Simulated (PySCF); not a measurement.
# H₄PtS₄ (-2): ligand-field states

Wanted: ligand-field states for H₄PtS₄ (-2).

Programs: PySCF 2.14.0, with routines of our own; each step states its level. All values are computed. Atoms count from 0.

## Step 1: The system as given

9 atoms, charge -2, states of the metal's open shell are computed; geometry from: model start, shaken.

## Step 2: Relaxing the molecule at PBE0-D3(BJ)/def2-TZVP

Job settings and geometry (Å):

```
{"job": {"xc": "PBE0", "basis": "def2-TZVP", "d3": "d3bj", "grid": 1, "maxiter": 45, "solvent": "water", "kind": "geom"}, "charge": -2, "metal": "Pt", "open_shell": "d8"}
Pt     0.000020     0.004480    -0.004110
S      2.406640    -0.006820    -0.014870
H      2.670900     1.340100    -0.007380
S     -2.429310     0.007350     0.005350
H     -2.668420    -1.333960    -0.000440
S      0.010430     2.399840    -0.006860
H     -0.028520     2.650660     1.292370
S     -0.003530    -2.439010     0.004070
H      0.002350    -2.672800    -1.357750
```

Started as:

```bash
$ OMP_NUM_THREADS=1 python lf_run.py task.json out
```

This one command runs all jobs of the session in turn.

Standard output:

```text
step   0  E = -1714.44749436  max force = 0.016604
step   1  E = -1714.45213412  max force = 0.010329
step   2  E = -1714.45012251  max force = 0.014544
step   3  E = -1714.45273432  max force = 0.008272
step   4  E = -1714.45395742  max force = 0.002467
step   5  E = -1714.45403468  max force = 0.000376
step   6  E = -1714.45405112  max force = 0.000486
step   7  E = -1714.45403619  max force = 0.008018
step   8  E = -1714.45429207  max force = 0.006588
step   9  E = -1714.45588983  max force = 0.001504
step  10  E = -1714.45797407  max force = 0.004999
step  11  E = -1714.45989336  max force = 0.009893
step  12  E = -1714.46048824  max force = 0.008575
step  13  E = -1714.46144435  max force = 0.004077
step  14  E = -1714.46186007  max force = 0.001057
step  15  E = -1714.46195554  max force = 0.000826
step  16  E = -1714.46202705  max force = 0.000911
step  17  E = -1714.46205131  max force = 0.000875
step  18  E = -1714.46204065  max force = 0.000723
step  19  E = -1714.46208177  max force = 0.000585
step  20  E = -1714.46213013  max force = 0.000720
step  21  E = -1714.46218794  max force = 0.000853
step  22  E = -1714.46222523  max force = 0.000903
step  23  E = -1714.46223756  max force = 0.000493
step  24  E = -1714.46224231  max force = 0.000258
optimisation converged
```

It took 13 min on 1 thread of Arm Neoverse V1, shared host; peak memory 1.4 GiB.

The steps of the relaxation: (the energy doesn't fall at every step)

```csv
step,energy from step 0 (eV),largest force component (eV/Å)
0,0.0000,0.8538
1,-0.1263,0.5311
2,-0.0715,0.7479
3,-0.1426,0.4254
4,-0.1759,0.1269
5,-0.1780,0.0193
6,-0.1784,0.0250
7,-0.1780,0.4123
8,-0.1850,0.3388
9,-0.2285,0.0773
10,-0.2852,0.2571
11,-0.3374,0.5087
12,-0.3536,0.4409
13,-0.3796,0.2096
14,-0.3909,0.0544
15,-0.3935,0.0425
16,-0.3955,0.0468
17,-0.3961,0.0450
18,-0.3958,0.0372
19,-0.3969,0.0301
20,-0.3983,0.0370
21,-0.3998,0.0439
22,-0.4008,0.0464
23,-0.4012,0.0254
24,-0.4013,0.0133
```

Distances of close pairs at the start and the end, largest changes first:

```csv
bond,before (Å),after (Å),change (Å)
Pt0–S7,2.444,2.336,-0.108
Pt0–S3,2.429,2.337,-0.092
Pt0–S1,2.407,2.336,-0.071
Pt0–S5,2.395,2.336,-0.060
S7–H8,1.382,1.347,-0.035
S1–H2,1.373,1.347,-0.026
S5–H6,1.324,1.346,+0.022
S3–H4,1.362,1.346,-0.016
```

Where it ended (Å):

```csv
atom,x (Å),y (Å),z (Å)
Pt0,-0.0001,-0.0153,0.0134
S1,2.1919,-0.5537,-0.5886
H2,2.8593,0.5924,-0.3558
S3,-2.1907,0.5230,0.6260
H4,-2.8896,-0.5568,0.2283
S5,0.6982,2.1084,0.6904
H6,-0.4564,2.6920,1.0629
S7,-0.6958,-2.1425,-0.6560
H8,0.4438,-2.6977,-1.1103
```

```csv
at the end point,value
point group (found at 0.08 Å tolerance),C2
"rotational constants (GHz, main isotopes)","1.385, 1.372, 0.689"
```

## Step 3: Ligand-field states: state-averaged CASSCF in water

Job settings and geometry (Å):

```
{"job": {"kind": "lf", "basis": {"metal": "x2c-TZVPall", "ligand": "x2c-SVPall"}, "nevpt": true, "solvent": "water"}, "charge": -2, "metal": "Pt", "open_shell": "d8"}
Pt     0.000000     0.000000     0.000000
S      2.336714    -0.005516     0.005020
H      2.642192     1.302568    -0.085193
S     -2.336714     0.005516     0.005020
H     -2.642192    -1.302568    -0.085193
S     -0.005514     2.335891     0.004302
H     -1.319179     2.627775    -0.039579
S      0.005514    -2.335891     0.004302
H      1.319179    -2.627775    -0.039579
```

Method: state-averaged CASSCF of the metal d shell, SC-NEVPT2 on the averaged canonical orbitals, state-interaction spin-orbit coupling.

Standard output:

```text
basis functions 173, electrons 148, active (8e, 5o)
stage 1: DIIS on the effective Fock matrix, level shift 0.30
cycle   1  E = -20000.4471165848  dE = -2.000e+04  max|g| = 3.580e+00
cycle   2  E = -20004.9521204073  dE = -4.505e+00  max|g| = 2.109e+00
cycle   3  E = -20004.0298675751  dE =  9.223e-01  max|g| = 2.650e+00
cycle   4  E = -20009.0495358969  dE = -5.020e+00  max|g| = 3.355e-01
cycle   5  E = -20009.2314735948  dE = -1.819e-01  max|g| = 1.997e-01
cycle   6  E = -20009.3049151053  dE = -7.344e-02  max|g| = 1.087e-01
cycle   7  E = -20009.3342269564  dE = -2.931e-02  max|g| = 7.412e-02
cycle   8  E = -20009.3480554188  dE = -1.383e-02  max|g| = 4.723e-02
cycle   9  E = -20009.3540804466  dE = -6.025e-03  max|g| = 2.823e-02
cycle  10  E = -20009.3568558837  dE = -2.775e-03  max|g| = 1.793e-02
cycle  11  E = -20009.3579779326  dE = -1.122e-03  max|g| = 1.209e-02
...
cycle  53  E = -20009.4215070362  dE = -4.806e-03  max|g| = 3.082e-02
cycle  54  E = -20009.4233004500  dE = -1.793e-03  max|g| = 1.105e-02
cycle  55  E = -20009.4236616367  dE = -3.612e-04  max|g| = 2.745e-03
cycle  56  E = -20009.4237059205  dE = -4.428e-05  max|g| = 1.155e-03
cycle  57  E = -20009.4237122958  dE = -6.375e-06  max|g| = 3.620e-04
cycle  58  E = -20009.4237134165  dE = -1.121e-06  max|g| = 1.937e-04
cycle  59  E = -20009.4237136652  dE = -2.487e-07  max|g| = 1.286e-04
cycle  60  E = -20009.4237137175  dE = -5.231e-08  max|g| = 5.794e-05
cycle  61  E = -20009.4237137306  dE = -1.311e-08  max|g| = 2.926e-05
cycle  62  E = -20009.4237137338  dE = -3.180e-09  max|g| = 1.282e-05
cycle  63  E = -20009.4237137344  dE = -5.675e-10  max|g| = 3.965e-06
converged average energy = -20009.4237137344

 mult deg   label        CASSCF/cm-1   NEVPT2/cm-1
   1   1   1A                  0.0           0.0
   3   1   3B              18628.4       26732.8
   3   1   3B              18650.7       26775.7
   1   1   1B              25946.1       32617.2
   1   1   1B              25984.0       32672.9
   3   1   3A              20793.1       35053.2
   1   1   1A              26955.9       39828.1
   3   1   3A              28282.0       40483.1
   1   1   1A              33047.6       44448.9
   3   1   3A              49056.0       61085.0
   1   1   1A              56029.3       68292.6
   1   1   1A              58644.4       69102.9
   3   1   3B              52373.5       69394.1
   3   1   3B              52385.8       69413.8
   1   1   1A              62837.4       74695.8
   3   1   3B              59840.7       75113.8
   3   1   3B              59854.7       75135.8
   3   1   3A              57516.2       78917.3
   1   1   1B              64167.0       79164.1
   1   1   1B              64213.7       79226.4
   1   1   1B              65786.1       81076.1
   1   1   1B              65816.9       81126.1
   1   1   1A              66918.5       85716.5
   1   1   1A              72644.7       92319.4
   1   1   1A              85540.2       99374.8

spin-orbit levels / cm-1
      0.00  x1  1A 0.97
  24794.67  x1  3B 0.48 3B 0.46 3A 0.04
  24824.97  x1  3B 0.49 3B 0.48
  25797.36  x1  3B 0.87 3A 0.07
  25833.79  x1  3B 0.87 3A 0.07
  26901.46  x1  3B 0.39 3B 0.37 3A 0.23
  27933.27  x1  3B 0.44 3B 0.43 1A 0.12
  30695.55  x1  1B 0.68 3A 0.29
  30733.42  x1  1B 0.67 3A 0.29
  38258.90  x1  3A 0.77 3B 0.11 3B 0.11
  39078.80  x1  3A 0.63 1B 0.24 3B 0.11
  39087.75  x1  3A 0.62 1B 0.24 3B 0.11
  41881.25  x1  1A 0.86 3B 0.06 3B 0.05
  41911.73  x1  3A 0.91
  41970.63  x1  3A 0.94 1B 0.04
  41972.78  x1  3A 0.94 1B 0.04
  45733.20  x1  1A 0.97
  59407.78  x1  3A 0.80 3B 0.08 3B 0.08
  60188.68  x1  3A 0.83 3B 0.10
  60190.49  x1  3A 0.83 3B 0.10
  64345.72  x1  1A 0.43 3B 0.23 3B 0.23
  65057.88  x1  1A 0.67 3B 0.16 3B 0.16
  69815.88  x1  3B 0.48 3B 0.48
  70471.21  x1  3B 0.74 3A 0.11 3A 0.11
  70484.89  x1  3B 0.74 3A 0.11 3A 0.11
  70773.98  x1  3B 0.39 3B 0.36 3A 0.13
  70984.96  x1  3B 0.50 3B 0.46
  72908.04  x1  1A 0.38 3B 0.29 3B 0.28
  73633.49  x1  1A 0.40 3A 0.19 3B 0.16
  75868.36  x1  3B 0.73 1B 0.07 3A 0.07
```

Wall time 46 s (1 thread of Arm Neoverse V1, shared host); peak memory 0.75 GiB.

Warnings kept with the result: an active orbital is not mainly the metal shell.

An active orbital is only 62 % metal, under the run's own bar for a metal shell, so levels, ζ, ground spin and magnetism of this run may not be those of the metal's shell and are not read here.

## Step 4: Ligand-field states: state-averaged CASSCF (basis x2c-TZVPall) in water

The job, as its differences from that of step 3:

```diff
@@ -1,2 +1,2 @@
-{"job": {"kind": "lf", "basis": {"metal": "x2c-TZVPall", "ligand": "x2c-SVPall"}, "nevpt": true, "solvent": "water"}, "charge": -2, "metal": "Pt", "open_shell": "d8"}
+{"job": {"kind": "lf", "basis": "x2c-TZVPall", "nevpt": true, "solvent": "water"}, "charge": -2, "metal": "Pt", "open_shell": "d8"}
 Pt     0.000000     0.000000     0.000000
```

Level: state-averaged CASSCF of the metal d shell, SC-NEVPT2 on the averaged canonical orbitals, state-interaction spin-orbit coupling.

Standard output:

```text
basis functions 253, electrons 148, active (8e, 5o)
stage 1: DIIS on the effective Fock matrix, level shift 0.30
cycle   1  E = -20000.3228041268  dE = -2.000e+04  max|g| = 3.425e+00
cycle   2  E = -20004.7573695697  dE = -4.435e+00  max|g| = 2.200e+00
cycle   3  E = -20001.5628874988  dE =  3.194e+00  max|g| = 2.968e+00
cycle   4  E = -20009.5438789887  dE = -7.981e+00  max|g| = 3.808e-01
cycle   5  E = -20009.8528083744  dE = -3.089e-01  max|g| = 2.732e-01
cycle   6  E = -20009.9162121368  dE = -6.340e-02  max|g| = 1.163e-01
cycle   7  E = -20009.9425698710  dE = -2.636e-02  max|g| = 5.900e-02
cycle   8  E = -20009.9579626639  dE = -1.539e-02  max|g| = 4.805e-02
cycle   9  E = -20009.9659691505  dE = -8.006e-03  max|g| = 3.788e-02
cycle  10  E = -20009.9701770776  dE = -4.208e-03  max|g| = 2.592e-02
cycle  11  E = -20009.9720987832  dE = -1.922e-03  max|g| = 1.650e-02
...
cycle  55  E = -20010.0346581787  dE = -1.013e-02  max|g| = 1.608e-02
cycle  56  E = -20010.0365583259  dE = -1.900e-03  max|g| = 8.804e-03
cycle  57  E = -20010.0368899105  dE = -3.316e-04  max|g| = 7.957e-03
cycle  58  E = -20010.0370017778  dE = -1.119e-04  max|g| = 1.867e-03
cycle  59  E = -20010.0370207884  dE = -1.901e-05  max|g| = 5.232e-04
cycle  60  E = -20010.0370231836  dE = -2.395e-06  max|g| = 2.903e-04
cycle  61  E = -20010.0370237291  dE = -5.455e-07  max|g| = 1.484e-04
cycle  62  E = -20010.0370238769  dE = -1.477e-07  max|g| = 7.198e-05
cycle  63  E = -20010.0370239024  dE = -2.557e-08  max|g| = 3.249e-05
cycle  64  E = -20010.0370239082  dE = -5.770e-09  max|g| = 1.493e-05
cycle  65  E = -20010.0370239094  dE = -1.226e-09  max|g| = 8.420e-06
converged average energy = -20010.0370239094

 mult deg   label        CASSCF/cm-1   NEVPT2/cm-1
   1   1   1A                  0.0           0.0
   3   1   3B              17853.1       25828.3
   3   1   3B              17874.5       25872.6
   1   1   1B              25036.2       31436.6
   1   1   1B              25072.7       31492.5
   3   1   3A              19555.2       33737.7
   1   1   1A              25630.1       38350.6
   3   1   3A              27170.1       39474.7
   1   1   1A              31878.1       43319.2
   3   1   3A              47400.4       58632.7
   1   1   1A              54241.5       65793.1
   1   1   1A              56934.9       66421.1
   3   1   3B              50501.5       66845.2
   3   1   3B              50512.0       66861.6
   1   1   1A              61001.6       71967.2
   3   1   3B              57833.8       72174.3
   3   1   3B              57850.2       72195.2
   3   1   3A              55331.3       76042.0
   1   1   1B              62285.7       76542.2
   1   1   1B              62333.7       76602.1
   1   1   1B              63695.3       77979.0
   1   1   1B              63726.5       78028.7
   1   1   1A              64759.4       82664.0
   1   1   1A              70430.3       89296.0
   1   1   1A              83354.9       96045.9

spin-orbit levels / cm-1
      0.00  x1  1A 0.97
  23897.31  x1  3B 0.47 3B 0.46 3A 0.04
  23924.64  x1  3B 0.49 3B 0.48
  24854.63  x1  3B 0.87 3A 0.08
  24891.87  x1  3B 0.87 3A 0.08
  25890.49  x1  3B 0.38 3B 0.37 3A 0.24
  26954.62  x1  3B 0.44 3B 0.43 1A 0.13
  29475.35  x1  1B 0.67 3A 0.29
  29512.92  x1  1B 0.67 3A 0.29
  37037.09  x1  3A 0.75 3B 0.12 3B 0.12
  37843.50  x1  3A 0.62 1B 0.25 3B 0.11
  37852.49  x1  3A 0.61 1B 0.25 3B 0.11
  40461.50  x1  1A 0.85 3B 0.06 3B 0.06
  40886.92  x1  3A 0.92
  40953.67  x1  3A 0.94 1B 0.04
  40955.63  x1  3A 0.94 1B 0.04
  44607.63  x1  1A 0.97
  56937.14  x1  3A 0.80 3B 0.08 3B 0.08
  57701.47  x1  3A 0.83 3B 0.10
  57703.08  x1  3A 0.83 3B 0.10
  61683.67  x1  1A 0.43 3B 0.23 3B 0.23
  62396.50  x1  1A 0.66 3B 0.17 3B 0.17
  67299.09  x1  3B 0.48 3B 0.47
  67918.79  x1  3B 0.72 3A 0.11 3A 0.11
  67930.62  x1  3B 0.72 3A 0.11 3A 0.11
  68258.23  x1  3B 0.39 3B 0.35 3A 0.14
  68406.55  x1  3B 0.50 3B 0.45
  70084.10  x1  1A 0.35 3B 0.30 3B 0.30
  70961.11  x1  1A 0.38 3A 0.20 3B 0.15
  72990.97  x1  3B 0.78 1B 0.06 3A 0.05
```

Run time: 90 s. Hardware: 1 thread of Arm Neoverse V1, shared host; peak memory 1.2 GiB.

Warnings kept with the result: an active orbital is not mainly the metal shell.

An active orbital is only 58 % metal, under the run's own bar for a metal shell, so levels, ζ, ground spin and magnetism of this run may not be those of the metal's shell and are not read here.

## Step 5: Ligand-field states: state-averaged CASSCF (avg hs) in water

The job, as its differences from that of step 4:

```diff
@@ -1,2 +1,2 @@
-{"job": {"kind": "lf", "basis": "x2c-TZVPall", "nevpt": true, "solvent": "water"}, "charge": -2, "metal": "Pt", "open_shell": "d8"}
+{"job": {"kind": "lf", "basis": {"metal": "x2c-TZVPall", "ligand": "x2c-SVPall"}, "nevpt": true, "solvent": "water", "avg": "hs"}, "charge": -2, "metal": "Pt", "open_shell": "d8"}
 Pt     0.000000     0.000000     0.000000
```

With the program's defaults for keys left out, this is: state-averaged CASSCF of the metal d shell, SC-NEVPT2 on the averaged canonical orbitals, state-interaction spin-orbit coupling.

Standard output:

```text
basis functions 173, electrons 148, active (8e, 5o)
stage 1: DIIS on the effective Fock matrix, level shift 0.30
cycle   1  E = -20000.4552006098  dE = -2.000e+04  max|g| = 3.580e+00
cycle   2  E = -20004.9834782452  dE = -4.528e+00  max|g| = 2.107e+00
cycle   3  E = -20004.0637090028  dE =  9.198e-01  max|g| = 2.644e+00
cycle   4  E = -20009.0616810503  dE = -4.998e+00  max|g| = 3.256e-01
cycle   5  E = -20009.2468610366  dE = -1.852e-01  max|g| = 2.123e-01
cycle   6  E = -20009.3211226344  dE = -7.426e-02  max|g| = 1.153e-01
cycle   7  E = -20009.3505656094  dE = -2.944e-02  max|g| = 7.960e-02
cycle   8  E = -20009.3647914961  dE = -1.423e-02  max|g| = 4.990e-02
cycle   9  E = -20009.3709736327  dE = -6.182e-03  max|g| = 3.056e-02
cycle  10  E = -20009.3738867423  dE = -2.913e-03  max|g| = 1.866e-02
cycle  11  E = -20009.3751343664  dE = -1.248e-03  max|g| = 1.286e-02
...
cycle  53  E = -20009.4384624630  dE = -1.239e-03  max|g| = 7.826e-03
cycle  54  E = -20009.4387387479  dE = -2.763e-04  max|g| = 7.842e-03
cycle  55  E = -20009.4388675758  dE = -1.288e-04  max|g| = 3.636e-03
cycle  56  E = -20009.4388992990  dE = -3.172e-05  max|g| = 1.500e-03
cycle  57  E = -20009.4389044588  dE = -5.160e-06  max|g| = 6.552e-04
cycle  58  E = -20009.4389056286  dE = -1.170e-06  max|g| = 4.470e-04
cycle  59  E = -20009.4389060598  dE = -4.312e-07  max|g| = 1.478e-04
cycle  60  E = -20009.4389061104  dE = -5.058e-08  max|g| = 5.081e-05
cycle  61  E = -20009.4389061212  dE = -1.080e-08  max|g| = 2.403e-05
cycle  62  E = -20009.4389061229  dE = -1.663e-09  max|g| = 1.136e-05
cycle  63  E = -20009.4389061232  dE = -3.456e-10  max|g| = 2.406e-06
converged average energy = -20009.4389061232

 mult deg   label        CASSCF/cm-1   NEVPT2/cm-1
   1   1   1A                  0.0           0.0
   3   1   3B              18217.3       27115.4
   3   1   3B              18239.7       27156.6
   1   1   1B              25747.1       33099.9
   1   1   1B              25785.3       33154.5
   3   1   3A              20552.5       34704.0
   1   1   1A              26818.4       39562.9
   3   1   3A              28107.8       40324.1
   1   1   1A              32991.8       44329.8
   3   1   3A              48783.6       61843.6
   1   1   1A              55979.4       69206.2
   3   1   3B              51956.3       69539.2
   3   1   3B              51968.1       69559.8
   1   1   1A              58506.6       70052.3
   3   1   3B              59647.4       75333.9
   3   1   3B              59661.3       75356.5
   1   1   1A              62777.7       75560.9
   3   1   3A              57059.3       78505.1
   1   1   1B              64069.3       79516.2
   1   1   1B              64116.2       79579.2
   1   1   1B              65726.2       81413.6
   1   1   1B              65756.6       81463.4
   1   1   1A              66701.6       85457.1
   1   1   1A              72298.7       91957.8
   1   1   1A              85614.5       99288.0

spin-orbit levels / cm-1
      0.00  x1  1A 0.97
  25107.77  x1  3B 0.47 3B 0.46 3A 0.05
  25152.37  x1  3B 0.49 3B 0.48
  26082.10  x1  3B 0.86 3A 0.09
  26116.86  x1  3B 0.86 3A 0.09
  27095.07  x1  3B 0.38 3B 0.36 3A 0.25
  28244.53  x1  3B 0.44 3B 0.42 1A 0.13
  30877.00  x1  1B 0.64 3A 0.32
  30912.37  x1  1B 0.64 3A 0.32
  38162.94  x1  3A 0.74 3B 0.13 3B 0.13
  39111.02  x1  3A 0.58 1B 0.27 3B 0.12
  39121.12  x1  3A 0.58 1B 0.27 3B 0.12
  41745.98  x1  1A 0.85 3B 0.07 3B 0.06
  41804.44  x1  3A 0.92
  41872.77  x1  3A 0.93 1B 0.05
  41875.33  x1  3A 0.93 1B 0.05
  45652.26  x1  1A 0.97
  60022.44  x1  3A 0.78 3B 0.09 3B 0.09
  60822.58  x1  3A 0.81 3B 0.11
  60824.68  x1  3A 0.81 3B 0.11
  64725.33  x1  1A 0.39 3B 0.24 3B 0.24
  65643.19  x1  1A 0.65 3B 0.17 3B 0.17
  69972.34  x1  3B 0.48 3B 0.47
  70643.84  x1  3B 0.71 3A 0.12 3A 0.12
  70657.78  x1  3B 0.71 3A 0.12 3A 0.12
  71041.44  x1  3B 0.40 3B 0.33 3A 0.15
  71156.50  x1  3B 0.51 3B 0.44
  73389.73  x1  1A 0.33 3B 0.31 3B 0.30
  74031.18  x1  1A 0.39 3A 0.20 3B 0.13
  76079.36  x1  3B 0.69 3A 0.09 1B 0.08
```

Wall time 42 s (1 thread of Arm Neoverse V1, shared host); peak memory 0.75 GiB.

Warnings kept with the result: an active orbital is not mainly the metal shell.

An active orbital is only 63 % metal, under the run's own bar for a metal shell, so levels, ζ, ground spin and magnetism of this run may not be those of the metal's shell and are not read here.

## Step 6: Results

| quantity | value |
| --- | --- |
| point group | C2 |
| rotational constants (main isotopes) | 1.39, 1.37, 0.69 GHz |

In words: The optimisation took 24 steps and gained 0.401 eV; among the close pairs (by a distance rule), Pt0–S7 changed most, from 2.444 to 2.336 Å. Steps 3, 4, 5 are set aside: its active space failed the test for the metal's shell.
